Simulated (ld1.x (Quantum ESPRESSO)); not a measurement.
**A TM potential for mercury, from input to tests**

Task: generate the file, and judge it by its errors in other configurations, its logarithmic derivatives, its ghosts and its cutoff.

The numbers are computed with ld1.x (Quantum ESPRESSO) 7.5 (PBE, scalar-relativistic, spin-unpolarised reference atom).

### Step 1. The atom and the settings

Typed settings, in words:

| Property | Result |
| --- | --- |
| element | mercury (Hg, Z = 80) |
| type | norm-conserving Troullier–Martins (Kleinman–Bylander form) |
| frozen core | [Xe] 4f14 |
| valence charge | 12 |
| reference configuration | 5d10 6s2 6p0 |
| partial waves | 6p (bound, empty): rc 2.20 bohr; 5d (bound): rc 1.66 bohr; 6s (bound): rc 2.40 bohr |
| local potential | the s channel |
| core correction | not asked for |

### Step 2. Generation

File Hg.in:

```
 &input
   title='Hg', zed=80., rel=1, dft='PBE', iswitch=3,
   config='[Xe] 4f14 5d10 6s2 6p0',
   nld=3, rlderiv=2.60, eminld=-3.0, emaxld=5.0, deld=0.02
 /
 &inputp
   pseudotype=2, tm=.true., lloc=0,
   nlcc=.false.,
   file_pseudopw='Hg.UPF', file_wfcaegen='ae.wfc', file_wfcncgen='nc.wfc', file_beta='beta', file_chi='chi'
 /
3
6P  2  1   0.00   0.00  2.20  2.20  0.0
5D  3  2  10.00   0.00  1.66  1.66  0.0
6S  1  0   2.00   0.00  2.40  2.40  0.0
 &test
   configts(1)='5d10 6s2 6p0'
 /
```

The run is started by

```sh
ld1.x < Hg.in > Hg.out
```

The output, Hg.out (without the banner and most projector matrices):

```text
     Program LD1 v.7.5
     --------------------------- All-electron run ----------------------------

     Hg
     scalar relativistic calculation

     atomic number is 80.00
     dft =PBE   lsd =0 sic =0 latt =0  beta=0.20 tr2=1.0E-14
     Exchange-correlation= PBE
                           (   1   4   3   4   0   0   0)
     mesh =1279 r(mesh) =  98.78773 a.u. xmin = -7.00 dx = 0.01250
     1 Ry =  13.60569312 eV, c = 137.03599908

     n l     nl                  e(Ry)          e(Ha)          e(eV)
     1 0     1S 1( 2.00)     -6114.2189     -3057.1094    -83188.1858
     2 0     2S 1( 2.00)     -1083.6157      -541.8078    -14743.3425
     2 1     2P 1( 6.00)      -934.2430      -467.1215    -12711.0234
     3 0     3S 1( 2.00)      -257.1447      -128.5723     -3498.6314
     3 1     3P 1( 6.00)      -213.9981      -106.9990     -2911.5919
     4 0     4S 1( 2.00)       -56.5392       -28.2696      -769.2548
     4 1     4P 1( 6.00)       -42.3970       -21.1985      -576.8407
     3 2     3D 1(10.00)      -168.6586       -84.3293     -2294.7168
     5 0     5S 1( 2.00)        -8.6862        -4.3431      -118.1816
     5 1     5P 1( 6.00)        -4.8888        -2.4444       -66.5152
     4 2     4D 1(10.00)       -25.6322       -12.8161      -348.7442
     4 3     4F 1(14.00)        -7.0476        -3.5238       -95.8877
     5 2     5D 1(10.00)        -0.7247        -0.3624        -9.8601
     6 0     6S 1( 2.00)        -0.5010        -0.2505        -6.8165
     6 1     6P 1( 0.00)        -0.0769        -0.0384        -1.0459

     final scf error:  8.0E-15 reached in  36 iterations

     Etot =  -39245.432733 Ry,  -19622.716367 Ha, -533961.314250 eV

     Ekin =   44069.436886 Ry,   22034.718443 Ha,  599595.234369 eV
     Encl =  -97785.010459 Ry,  -48892.505229 Ha,-1330432.844334 eV
     Eh   =   15210.777881 Ry,    7605.388940 Ha,  206953.176010 eV
     Exc  =    -740.637041 Ry,    -370.318520 Ha,  -10076.880295 eV

     normalization and overlap integrals

     s(1S/1S) =  1.000000  <r> =   0.0166  <r2> =    0.0004  r(max) =   0.0102
     s(2S/2S) =  1.000000  <r> =   0.0699  <r2> =    0.0058  r(max) =   0.0589
     s(2P/2P) =  1.000000  <r> =   0.0633  <r2> =    0.0049  r(max) =   0.0488
     s(3S/3S) =  1.000000  <r> =   0.1806  <r2> =    0.0373  r(max) =   0.1662
     s(3P/3P) =  1.000000  <r> =   0.1821  <r2> =    0.0385  r(max) =   0.1662
     s(4S/4S) =  1.000000  <r> =   0.3992  <r2> =    0.1798  r(max) =   0.3746
     s(4P/4P) =  1.000000  <r> =   0.4254  <r2> =    0.2057  r(max) =   0.3938
     s(3D/3D) =  1.000000  <r> =   0.1650  <r2> =    0.0319  r(max) =   0.1361
     s(5S/5S) =  1.000000  <r> =   0.9014  <r2> =    0.9114  r(max) =   0.8232
     s(5P/5P) =  1.000000  <r> =   1.0396  <r2> =    1.2223  r(max) =   0.9328
     s(4D/4D) =  1.000000  <r> =   0.4489  <r2> =    0.2327  r(max) =   0.4037
     s(4F/4F) =  1.000000  <r> =   0.4825  <r2> =    0.2810  r(max) =   0.3653
     s(5D/5D) =  1.000000  <r> =   1.4992  <r2> =    2.6878  r(max) =   1.1682
     s(6S/6S) =  1.000000  <r> =   2.6974  <r2> =    8.3850  r(max) =   2.2100
     s(6P/6P) =  1.000000  <r> =   4.5917  <r2> =   25.5296  r(max) =   3.3383

     ------------------------ End of All-electron run ------------------------

     --------------------- Generating NC pseudopotential ---------------------

      Generating local pot.: lloc=0, matching radius rcloc =   2.4000

      Wfc   6P  rcut= 2.210  Using Troullier-Martins method

      Wfc   5D  rcut= 1.679  Using Troullier-Martins method

     ------------------- End of pseudopotential generation -------------------

     [... the all-electron block is printed once more ...]


     Computing logarithmic derivative in   2.61625
     Computing logarithmic derivative in   2.61625
     Computing the partial wave expansion
       no projector for channel:   0
     R is outside the sphere for l=    1 j= 0.00
     R is outside the sphere for l=    2 j= 0.00

     ---------------------- Testing the pseudopotential ----------------------

     Hg
     scalar relativistic calculation

     atomic number is 80.00   valence charge is 12.00
     dft =PBE   lsd =0 sic =0 latt =0  beta=0.20 tr2=1.0E-14
     mesh =1279 r(mesh) =  98.78773 xmin = -7.00 dx = 0.01250

     n l     nl             e AE (Ry)        e PS (Ry)    De AE-PS (Ry)
     3 2     5D   1(10.00)       -0.72470       -0.72471        0.00001
     1 0     6S   1( 2.00)       -0.50100       -0.50100        0.00000
     2 1     6P   1( 0.00)       -0.07687       -0.07687       -0.00000

     eps = 3.7E-15  iter = 19

     Etot =  -39245.432733 Ry,  -19622.716367 Ha, -533961.314250 eV
     Etotps =   -82.606675 Ry,     -41.303337 Ha,   -1123.921069 eV

     Ekin =      56.211908 Ry,      28.105954 Ha,     764.801972 eV
     Encl =    -140.514876 Ry,     -70.257438 Ha,   -1911.802279 eV
     Ehrt =      77.886894 Ry,      38.943447 Ha,    1059.705174 eV
     Ecxc =     -11.830364 Ry,      -5.915182 Ha,    -160.960296 eV
     Epseu=     -64.360237 Ry,     -32.180119 Ha,    -875.665639 eV

     ---------------------- End of pseudopotential test ----------------------
```

Wall time 1.5 s (1 thread of Neoverse-V2, shared host). (Generation and the later configuration tests together.)

All-electron and pseudo partial waves u(r) = r·R(r), from the program's wave files:

| r (bohr) | 6p AE | 6p PS | 5d AE | 5d PS |
| --- | --- | --- | --- | --- |
| 0.120 | -0.0747 | 0.0022 | 0.2796 | 0.0051 |
| 0.240 | 0.0504 | 0.0088 | -0.2363 | 0.0386 |
| 0.360 | 0.1075 | 0.0191 | -0.4335 | 0.1190 |
| 0.480 | 0.0135 | 0.0323 | -0.2002 | 0.2483 |
| 0.600 | -0.0996 | 0.0475 | 0.1597 | 0.4110 |
| 0.720 | -0.1677 | 0.0636 | 0.4770 | 0.5800 |
| 0.840 | -0.1829 | 0.0799 | 0.7009 | 0.7268 |
| 0.960 | -0.1573 | 0.0962 | 0.8330 | 0.8314 |
| 1.080 | -0.1063 | 0.1127 | 0.8924 | 0.8867 |
| 1.200 | -0.0428 | 0.1302 | 0.9007 | 0.8975 |
| 1.320 | 0.0247 | 0.1498 | 0.8759 | 0.8750 |
| 1.440 | 0.0908 | 0.1726 | 0.8315 | 0.8313 |
| 1.560 | 0.1526 | 0.1996 | 0.7765 | 0.7765 |
| 1.680 | 0.2085 | 0.2312 | 0.7171 | 0.7171 |
| 1.800 | 0.2582 | 0.2665 | 0.6571 | 0.6571 |
| 1.920 | 0.3015 | 0.3035 | 0.5988 | 0.5988 |
| 2.040 | 0.3389 | 0.3391 | 0.5435 | 0.5435 |
| 2.160 | 0.3708 | 0.3708 | 0.4919 | 0.4919 |
| 2.280 | 0.3977 | 0.3977 | 0.4443 | 0.4443 |
| 2.400 | 0.4200 | 0.4200 | 0.4007 | 0.4007 |
| 2.520 | 0.4383 | 0.4383 | 0.3609 | 0.3609 |
| 2.640 | 0.4529 | 0.4529 | 0.3248 | 0.3248 |
| 2.760 | 0.4644 | 0.4644 | 0.2921 | 0.2921 |
| 2.880 | 0.4731 | 0.4731 | 0.2626 | 0.2626 |
| 3.000 | 0.4792 | 0.4792 | 0.2360 | 0.2360 |
| 3.120 | 0.4833 | 0.4833 | 0.2121 | 0.2121 |

### Step 3. Testing the new file in other configurations

File Hg.test.in:

```
 &input
   title='Hg', zed=80., rel=1, dft='PBE', iswitch=2,
   config='[Xe] 4f14 5d10 6s2 6p0'
 /
 &test
   file_pseudo='Hg.UPF', nconf=8,
   configts(1)='5d10 6s2 6p0',
   configts(2)='5d10 6s1 6p0',
   configts(3)='5d10 6s0 6p0',
   configts(4)='5d9 6s0 6p0',
   configts(5)='5d10 6s0 6p2',
   configts(6)='5d10 6s1.5 6p0',
   configts(7)='5d9 6s2 6p0',
   configts(8)='5d10 6s0 6p1'
 /
```

The run is started by

```sh
ld1.x < Hg.test.in > Hg.test.out
```

Hg.test.out, the pseudopotential blocks:

```text
     ---------------------- Testing the pseudopotential ----------------------

     Hg
     scalar relativistic calculation

     atomic number is 80.00   valence charge is 12.00
     dft =PBE   lsd =0 sic =0 latt =0  beta=0.20 tr2=1.0E-14
     mesh =1279 r(mesh) =  98.78773 xmin = -7.00 dx = 0.01250

     n l     nl             e AE (Ry)        e PS (Ry)    De AE-PS (Ry)
     3 2     5D   1(10.00)       -0.72470       -0.72471        0.00001
     1 0     6S   1( 2.00)       -0.50100       -0.50100        0.00000
     2 1     6P   1( 0.00)       -0.07687       -0.07687       -0.00000

     eps = 7.6E-15  iter = 19

     Etot =  -39245.432733 Ry,  -19622.716367 Ha, -533961.314251 eV
     Etotps =   -82.606675 Ry,     -41.303338 Ha,   -1123.921071 eV

     Ekin =      56.211908 Ry,      28.105954 Ha,     764.801971 eV
     Encl =    -140.514876 Ry,     -70.257438 Ha,   -1911.802279 eV
     Ehrt =      77.886894 Ry,      38.943447 Ha,    1059.705175 eV
     Ecxc =     -11.830364 Ry,      -5.915182 Ha,    -160.960297 eV
     Epseu=     -64.360237 Ry,     -32.180119 Ha,    -875.665641 eV

     ---------------------- End of pseudopotential test ----------------------

     ---------------------- Testing the pseudopotential ----------------------

     Hg
     [...]
     n l     nl             e AE (Ry)        e PS (Ry)    De AE-PS (Ry)
     3 2     5D   1(10.00)       -1.38485       -1.38285       -0.00201
     1 0     6S   1( 1.00)       -1.08135       -1.08102       -0.00033
     2 1     6P   1( 0.00)       -0.54743       -0.54742       -0.00001

     eps = 7.9E-15  iter = 28

     Etot =  -39244.647215 Ry,  -19622.323607 Ha, -533950.626722 eV
     Etotps =   -81.820976 Ry,     -40.910488 Ha,   -1113.231092 eV
     dEtot_ae =       0.785519 Ry
     dEtot_ps =       0.785699 Ry,   Delta E=      -0.000180 Ry

     [...]
     ---------------------- End of pseudopotential test ----------------------

     ---------------------- Testing the pseudopotential ----------------------

     Hg
     [...]
     n l     nl             e AE (Ry)        e PS (Ry)    De AE-PS (Ry)
     3 2     5D   1(10.00)       -2.11540       -2.11133       -0.00407
     1 0     6S   1( 0.00)       -1.71684       -1.71520       -0.00163
     2 1     6P   1( 0.00)       -1.09195       -1.09184       -0.00010

     eps = 7.6E-15  iter =  7

     Etot =  -39243.252559 Ry,  -19621.626280 Ha, -533931.651472 eV
     Etotps =   -80.426703 Ry,     -40.213352 Ha,   -1094.261044 eV
     dEtot_ae =       2.180174 Ry
     dEtot_ps =       2.179972 Ry,   Delta E=       0.000202 Ry

     [...]
     ---------------------- End of pseudopotential test ----------------------

     ---------------------- Testing the pseudopotential ----------------------

     Hg
     [...]
     n l     nl             e AE (Ry)        e PS (Ry)    De AE-PS (Ry)
     3 2     5D   1( 9.00)       -3.12207       -3.13180        0.00973  !
     1 0     6S   1( 0.00)       -2.51028       -2.50862       -0.00166
     2 1     6P   1( 0.00)       -1.77067       -1.77204        0.00137

     eps = 6.4E-16  iter =  9

     Etot =  -39240.641436 Ry,  -19620.320718 Ha, -533896.125329 eV
     Etotps =   -77.812677 Ry,     -38.906339 Ha,   -1058.695405 eV
     dEtot_ae =       4.791297 Ry
     dEtot_ps =       4.793998 Ry,   Delta E=      -0.002701 Ry

     [...]
     ---------------------- End of pseudopotential test ----------------------

     ---------------------- Testing the pseudopotential ----------------------

     Hg
     [...]
     n l     nl             e AE (Ry)        e PS (Ry)    De AE-PS (Ry)
     3 2     5D   1(10.00)       -1.01557       -1.01474       -0.00084
     1 0     6S   1( 0.00)       -0.70677       -0.70602       -0.00075
     2 1     6P   1( 2.00)       -0.21092       -0.21071       -0.00021

     eps = 6.8E-15  iter = 13

     Etot =  -39244.508455 Ry,  -19622.254227 Ha, -533948.738796 eV
     Etotps =   -81.682522 Ry,     -40.841261 Ha,   -1111.347333 eV
     dEtot_ae =       0.924279 Ry
     dEtot_ps =       0.924153 Ry,   Delta E=       0.000126 Ry

     [...]
     ---------------------- End of pseudopotential test ----------------------

     ---------------------- Testing the pseudopotential ----------------------

     Hg
     [...]
     n l     nl             e AE (Ry)        e PS (Ry)    De AE-PS (Ry)
     3 2     5D   1(10.00)       -1.04467       -1.04370       -0.00097
     1 0     6S   1( 1.50)       -0.78314       -0.78306       -0.00008
     2 1     6P   1( 0.00)       -0.29976       -0.29976       -0.00000

     eps = 8.4E-15  iter = 22

     Etot =  -39245.112551 Ry,  -19622.556276 Ha, -533956.957948 eV
     Etotps =   -82.286393 Ry,     -41.143196 Ha,   -1119.563407 eV
     dEtot_ae =       0.320182 Ry
     dEtot_ps =       0.320282 Ry,   Delta E=      -0.000100 Ry

     [...]
     ---------------------- End of pseudopotential test ----------------------

     ---------------------- Testing the pseudopotential ----------------------

     Hg
     [...]
     n l     nl             e AE (Ry)        e PS (Ry)    De AE-PS (Ry)
     3 2     5D   1( 9.00)       -1.57662       -1.58543        0.00881  !
     1 0     6S   1( 2.00)       -1.16965       -1.16824       -0.00141
     2 1     6P   1( 0.00)       -0.59671       -0.59512       -0.00159

     eps = 3.3E-15  iter = 16

     Etot =  -39244.292394 Ry,  -19622.146197 Ha, -533945.799144 eV
     Etotps =   -81.462108 Ry,     -40.731054 Ha,   -1108.348448 eV
     dEtot_ae =       1.140339 Ry
     dEtot_ps =       1.144567 Ry,   Delta E=      -0.004227 Ry

     [...]
     ---------------------- End of pseudopotential test ----------------------

     ---------------------- Testing the pseudopotential ----------------------

     Hg
     [...]
     n l     nl             e AE (Ry)        e PS (Ry)    De AE-PS (Ry)
     3 2     5D   1(10.00)       -1.51465       -1.51217       -0.00248
     1 0     6S   1( 0.00)       -1.17228       -1.17109       -0.00119
     2 1     6P   1( 1.00)       -0.61591       -0.61557       -0.00034

     eps = 5.5E-15  iter = 12

     Etot =  -39244.102581 Ry,  -19622.051290 Ha, -533943.216602 eV
     Etotps =   -81.276770 Ry,     -40.638385 Ha,   -1105.826796 eV
     dEtot_ae =       1.330153 Ry
     dEtot_ps =       1.329905 Ry,   Delta E=       0.000248 Ry

     [...]
     ---------------------- End of pseudopotential test ----------------------
```

Energies count from the reference configuration 5d10 6s2 6p0; the error is all-electron less pseudo.

```csv
valence configuration,charge,ΔE all-electron (eV),error AE − PS (meV)
5d10 6s1 6p0,+1,10.688,-2.4
5d10 6s0 6p0,+2,29.663,+2.7
5d9 6s0 6p0,+3,65.189,-37
5d10 6s0 6p2,0,12.575,+1.7
5d10 6s1.5 6p0,+0.5,4.356,-1.4
5d9 6s2 6p0,+1,15.515,-58
5d10 6s0 6p1,+1,18.098,+3.4
```

### Step 4. Does it scatter like the atom?

Taken from the files of the generation run. The phase is arctan(r·u′/u) with u = r·R, unwrapped, with energies in Ry. A pole is an energy at which the radial function vanishes at the test radius. The pseudo phase is shifted by a multiple of π to meet the all-electron one at the reference energy. Levels narrower than the energy grid can be missing from the poles. The last column is the largest difference on the grid between −1 and +1 Ry.

| channel | radius (bohr) | reference (Ry) | poles AE | poles PS | window around the reference with phases within 0.05 rad (Ry) | largest difference near zero (rad) |
| --- | --- | --- | --- | --- | --- | --- |
| s | 2.62 | -0.50 | 1.26 | 1.19 | below 2.7 | 0.007 |
| p | 2.62 | -0.08 | 2.98 | 2.59 | below 3.1 | 0.024 |
| d | 2.62 | -0.72 | -0.46 | -0.45 | below 1.3 | 0.023 |

Phases (rad) along the scan:

| E (Ry) | p AE | p PS | s AE | s PS |
| --- | --- | --- | --- | --- |
| -3.00 | 1.335 | 1.329 | 1.294 | 1.292 |
| -2.52 | 1.310 | 1.304 | 1.251 | 1.249 |
| -2.04 | 1.275 | 1.269 | 1.181 | 1.178 |
| -1.56 | 1.224 | 1.220 | 1.047 | 1.044 |
| -1.08 | 1.145 | 1.141 | 0.706 | 0.702 |
| -0.60 | 0.997 | 0.994 | -0.328 | -0.329 |
| -0.12 | 0.652 | 0.652 | -1.137 | -1.139 |
| 0.36 | -0.207 | -0.217 | -1.394 | -1.398 |
| 0.84 | -0.982 | -1.006 | -1.509 | -1.516 |
| 1.32 | -1.282 | -1.308 | -1.578 | -1.589 |
| 1.80 | -1.418 | -1.447 | -1.629 | -1.647 |
| 2.28 | -1.497 | -1.530 | -1.675 | -1.704 |
| 2.76 | -1.551 | -1.591 | -1.721 | -1.773 |
| 3.24 | -1.592 | -1.645 | -1.777 | -1.882 |
| 3.72 | -1.629 | -1.702 | -1.853 | -2.128 |
| 4.20 | -1.665 | -1.774 | -1.979 | -3.026 |
| 4.68 | -1.704 | -1.886 | -2.245 | -4.142 |

### Step 5. Plane-wave convergence, by spherical Bessel functions

This step uses the generator's waves and projectors in a separate script. Basis: spherical Bessel functions vanishing at 20 bohr, q² up to the cutoff; potential fixed at the reference.

All-electron valence levels (Ry): 6p -0.0769, 5d -0.7247, 6s -0.5010. The lowest levels of each channel (Ry) by cutoff; the last column sums, over occupied levels, occupation times the distance from the level at 400 Ry. A positive value at high cutoff is not a bound level.

| cutoff (Ry) | p #1 | d #1 | s #1 | f #1 | Σ f·Δε (mRy) |
| --- | --- | --- | --- | --- | --- |
| 8 | -0.0715 | 0.0616 | -0.4936 | 0.1158 | 7877.8 |
| 12 | -0.0727 | 0.0234 | -0.4950 | 0.1158 | 7492.8 |
| 21 | -0.0764 | -0.4509 | -0.5003 | 0.1158 | 2739.6 |
| 30 | -0.0766 | -0.6615 | -0.5008 | 0.1158 | 632.1 |
| 40 | -0.0768 | -0.7198 | -0.5009 | 0.1158 | 48.9 |
| 50 | -0.0768 | -0.7245 | -0.5010 | 0.1158 | 2.6 |
| 70 | -0.0768 | -0.7246 | -0.5010 | 0.1158 | 1.0 |
| 90 | -0.0769 | -0.7247 | -0.5010 | 0.1158 | 0.2 |
| 400 | -0.0769 | -0.7247 | -0.5010 | 0.1158 | 0.0 |

The sum stays within 10 mRy from 50 Ry and within 1 mRy from 70 Ry. The sum leaves out empty levels, which can need more. Ghost test: no level below the all-electron spectrum of its channel (p, d, s, f tested).

### Step 6. Outcome

| quantity | value |
| --- | --- |
| cutoffs for 10 and 1 mRy, occupied levels | 50 Ry and 70 Ry |
| bound ghosts | none found |
| largest test error (AE − PS) | -58 meV, for 5d9 6s2 6p0 |
| largest phase difference near zero energy, channels read | 0.024 rad |

What this shows: By total energies transferability is fair: the largest error is 58 meV on 15.5 eV, for 5d9 6s2 6p0. It counts as of middling hardness, with 50 Ry needed at the looser tolerance. The slowest occupied level is 5d: taken alone it needs 50 Ry to come within 1 mRy, against 21 Ry for 6s. No bound ghost shows below the valence levels. Near zero energy the phases of the channels with partial waves agree within 0.024 rad. These are tests on the free atom; a crystal test is still owed.
